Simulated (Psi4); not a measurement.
**SiNH3ClO (SMILES [NH][SiH](O)Cl) at U-wB97M-V/def2-SVP**

What is the energy change on altering one bond length of SiNH3ClO at U-wB97M-V/def2-SVP? 

The calculation is run with Psi4 1.11.

1 further run of the same task is left out (it didn't finish). Runs told in other sessions of the task aren't counted.

### 1 The molecule

The species is SiNH3ClO (7 atoms), meant as a doublet with charge 0. As SMILES, `[NH][SiH](O)Cl`. The shape is that of a PBE0-D4/def2-TZVP optimisation. This is one conformer, not always the lowest.

Bond lengths: N1–Si2 1.738 Å, Si2–O3 1.624 Å, Si2–Cl4 2.056 Å, N1–H5 1.022 Å, Si2–H6 1.475 Å, O3–H7 0.960 Å. Angles: N1–Si2–O3 110.0°, N1–Si2–Cl4 103.5°, O3–Si2–Cl4 112.0°, N1–Si2–H6 116.4°, O3–Si2–H6 106.1°, Cl4–Si2–H6 109.1°, Si2–N1–H5 114.8°, Si2–O3–H7 118.0°.

### 2 A single-point energy at U-wB97M-V/def2-SVP

Contents of input.json:

```json
{
  "schema_name": "qcschema_input",
  "schema_version": 1,
  "molecule": {
    "schema_name": "qcschema_molecule",
    "schema_version": 2,
    "symbols": ["N", "Si", "O", "Cl", "H", "H", "H"],
    "geometry": [-0.58562613, 2.10043059, -1.66125824, -0.13965076, -0.2159957, 0.62436551, 2.76958261, -1.19109438, 0.57598852, -2.62671931, -3.01203447, -0.41762947, -2.17601963, 3.16963763, -1.42919987, -0.65875853, 0.52950126, 3.25921065, 3.53303196, -1.50875734, -1.03783759],
    "molecular_charge": 0,
    "molecular_multiplicity": 2,
    "fix_symmetry": "c1"
  },
  "driver": "energy",
  "model": {
    "method": "wb97m-v",
    "basis": "def2-SVP"
  },
  "keywords": {
    "reference": "uks",
    "puream": true,
    "e_convergence": 1e-09,
    "d_convergence": 1e-08,
    "scf_type": "pk",
    "dft_radial_points": 99,
    "dft_spherical_points": 590,
    "maxiter": 100
  }
}
```

The run is started by

```console
psi4 --qcschema input.json -n 1 --memory 2200MB
```

stdout:

```text
[...]
  Running in c1 symmetry.
[...]
  Nuclear repulsion =  216.933065398246697
[...]
  Multiplicity = 2
[...]
  Nalpha       = 25
  Nbeta        = 24
[...]
    Number of basis functions: 79
[...]
   @UKS iter   1:  -880.87007165656485   -4.64520e-01   8.60651e-03 DIIS/ADIIS
[...]
   @UKS iter  18:  -881.09314358433676   -1.93268e-12   3.94160e-09 DIIS
[...]
   @S^2 Observed:                7.529473306E-01
[...]
    Orbital Energies [Eh]
    ---------------------
    Alpha Occupied:
       1A   -101.832624     2A    -66.462409     3A    -19.355299
       4A    -14.544794     5A     -9.634893     6A     -7.344415
       7A     -7.338898     8A     -7.338664     9A     -5.503529
      10A     -3.823083    11A     -3.821097    12A     -3.819916
      13A     -1.135034    14A     -0.970463    15A     -0.934850
      16A     -0.687641    17A     -0.603051    18A     -0.546407
      19A     -0.517969    20A     -0.481166    21A     -0.458679
      22A     -0.435401    23A     -0.421537    24A     -0.410306
      25A     -0.399169
    Alpha Virtual:
[...]
  @UKS Final Energy:  -881.09314358433676
   => Energetics <=
    Nuclear Repulsion Energy =            216.9330653982466970
    One-Electron Energy =               -1647.8780897229767106
    Two-Electron Energy =                 599.3891864258006308
    DFT Exchange-Correlation Energy =     -49.7380027192813969
    Empirical Dispersion Energy =           0.0000000000000000
    VV10 Nonlocal Energy =                  0.2006970338740631
    Total Energy =                       -881.0931435843367581
  UHF NO Occupations:
  HONO-2 :   23  A 1.9996203
  HONO-1 :   24  A 1.9994339
[...]
 Multipole Moments:
 ------------------------------------------------------------------------------------
     Multipole            Electronic (a.u.)      Nuclear  (a.u.)        Total (a.u.)
 ------------------------------------------------------------------------------------
 L = 1.  Multiply by 2.5417464519 to convert [e a0] to [Debye]
 Dipole X            :         -2.2878792            2.2495956           -0.0382836
 Dipole Y            :         -3.1788668            3.5833792            0.4045124
 Dipole Z            :         -0.8133421            0.7165335           -0.0968085
 Magnitude           :                                                    0.4176935
[...]
```

The result, in JSON:

```text
{
 "driver": "energy",
 "model": {
  "method": "wb97m-v",
  "basis": "def2-SVP"
 },
 "success": true,
 "return_result": -881.0931435843368,
 "properties": {
  "calcinfo_nbasis": 79,
  "calcinfo_nmo": 79,
  "calcinfo_nalpha": 25,
  "calcinfo_nbeta": 24,
  "calcinfo_natom": 7,
  "nuclear_repulsion_energy": 216.9330653982467,
  "return_energy": -881.0931435843368,
  "scf_one_electron_energy": -1647.8780897229767,
  "scf_two_electron_energy": 599.3891864258006,
  "scf_vv10_energy": 0.20069703387406312,
  "scf_xc_energy": -49.7380027192814,
  "scf_dipole_moment": [-0.03828358509892826, 0.404512415680804, -0.09680852910267701],
  "scf_total_energy": -881.0931435843368,
  "scf_iterations": 18
 }
}
```

It took 4.1 min on 1 thread of Intel Xeon Platinum 8259CL at 2.50GHz (Skylake/Cascade Lake), shared host; peak memory 1.2 GiB.

### 3 The distorted shape, same level

Contents of job.py:

```python
import psi4

psi4.set_memory(2200000000)
psi4.set_num_threads(1)
psi4.core.set_output_file('run.log', False)

geom = psi4.geometry("""
0 2
N      0.20960464     1.56580439    -1.77729309
Si     0.65558001    -0.75062189     0.50833066
O      3.56481338    -1.72572057     0.45995367
Cl    -1.83148854    -3.54666067    -0.53366433
H     -2.17601963     3.16963763    -1.42919987
H      0.13647224    -0.00512494     3.14317579
H      4.32826273    -2.04338354    -1.15387244
units bohr
symmetry c1
no_reorient
no_com
""")

psi4.set_options({
    'reference': 'uks',
    'puream': True,
    'e_convergence': 1e-09,
    'd_convergence': 1e-08,
    'scf_type': 'pk',
    'dft_radial_points': 99,
    'dft_spherical_points': 590,
    'maxiter': 100,
})

e_tot = psi4.energy('wb97m-v/def2-SVP')
print(f'total energy {e_tot:.8f} hartree = {e_tot * 27.211386:.5f} eV')
```

The run is started by

```console
python job.py
```

run.log:

```text
[...]
  Running in c1 symmetry.
[...]
  Nuclear repulsion =  214.905615799513470
[...]
  Multiplicity = 2
[...]
  Nalpha       = 25
  Nbeta        = 24
[...]
    Number of basis functions: 79
[...]
   @UKS iter   1:  -880.79268826566340   -6.11183e-01   8.37401e-03 DIIS/ADIIS
[...]
   @UKS iter  20:  -881.01202259485444   -6.36646e-12   9.07327e-09 DIIS
[...]
   @S^2 Observed:                7.661941633E-01
[...]
    Orbital Energies [Eh]
    ---------------------
    Alpha Occupied:
       1A   -101.831748     2A    -66.462437     3A    -19.359940
       4A    -14.573003     5A     -9.634014     6A     -7.343553
       7A     -7.337977     8A     -7.337805     9A     -5.503987
      10A     -3.823473    11A     -3.821459    12A     -3.820433
      13A     -1.139162    14A     -0.952248    15A     -0.910322
      16A     -0.683747    17A     -0.570567    18A     -0.529464
      19A     -0.514408    20A     -0.476183    21A     -0.451775
      22A     -0.435298    23A     -0.420011    24A     -0.407872
      25A     -0.396066
    Alpha Virtual:
[...]
  @UKS Final Energy:  -881.01202259485444
   => Energetics <=
    Nuclear Repulsion Energy =            214.9056157995134697
    One-Electron Energy =               -1643.9000288439497126
    Two-Electron Energy =                 597.4135622892470110
    DFT Exchange-Correlation Energy =     -49.6316311433148201
    Empirical Dispersion Energy =           0.0000000000000000
    VV10 Nonlocal Energy =                  0.2004593036496108
    Total Energy =                       -881.0120225948544430
  UHF NO Occupations:
  HONO-2 :   23  A 1.9995294
  HONO-1 :   24  A 1.9928927
[...]
 Multipole Moments:
 ------------------------------------------------------------------------------------
     Multipole            Electronic (a.u.)      Nuclear  (a.u.)        Total (a.u.)
 ------------------------------------------------------------------------------------
 L = 1.  Multiply by 2.5417464519 to convert [e a0] to [Debye]
 Dipole X            :        -10.3418450           10.3172698           -0.0245752
 Dipole Y            :         72.9116662          -72.5259425            0.3857236
 Dipole Z            :         10.0729153          -10.1569832           -0.0840679
 Magnitude           :                                                    0.3955428
[...]
```

The script printed:

```text
total energy -881.01202259 hartree = -23973.55822 eV
```

It took 4.6 min on 1 thread of Intel Xeon Platinum 8259CL at 2.50GHz (Skylake/Cascade Lake), shared host; peak memory 1.2 GiB.

### 4 Summary of results

Level: U-wB97M-V/def2-SVP.

```
                                                         quantity          value
                                        first shape: total energy  -881.09314 Eh
                                       first shape: dipole moment         1.06 D
                  first shape: HOMO energy (highest over α and β)      -10.39 eV
                   first shape: LUMO energy (lowest over α and β)       -1.34 eV
                                                first shape: ⟨S²⟩          0.753
                                    distorted shape: total energy  -881.01202 Eh
                                   distorted shape: dipole moment         1.01 D
              distorted shape: HOMO energy (highest over α and β)      -10.25 eV
               distorted shape: LUMO energy (lowest over α and β)       -1.21 eV
                                            distorted shape: ⟨S²⟩          0.766
energy change with the N1–H5 bond stretched from 1.022 to 1.532 Å       2.207 eV
```

What this shows: With the N1–H5 bond stretched from 1.022 to 1.532 Å the energy rises by 2.21 eV (213 kJ/mol). The first shape isn't relaxed at this level, so the change isn't measured from a minimum.
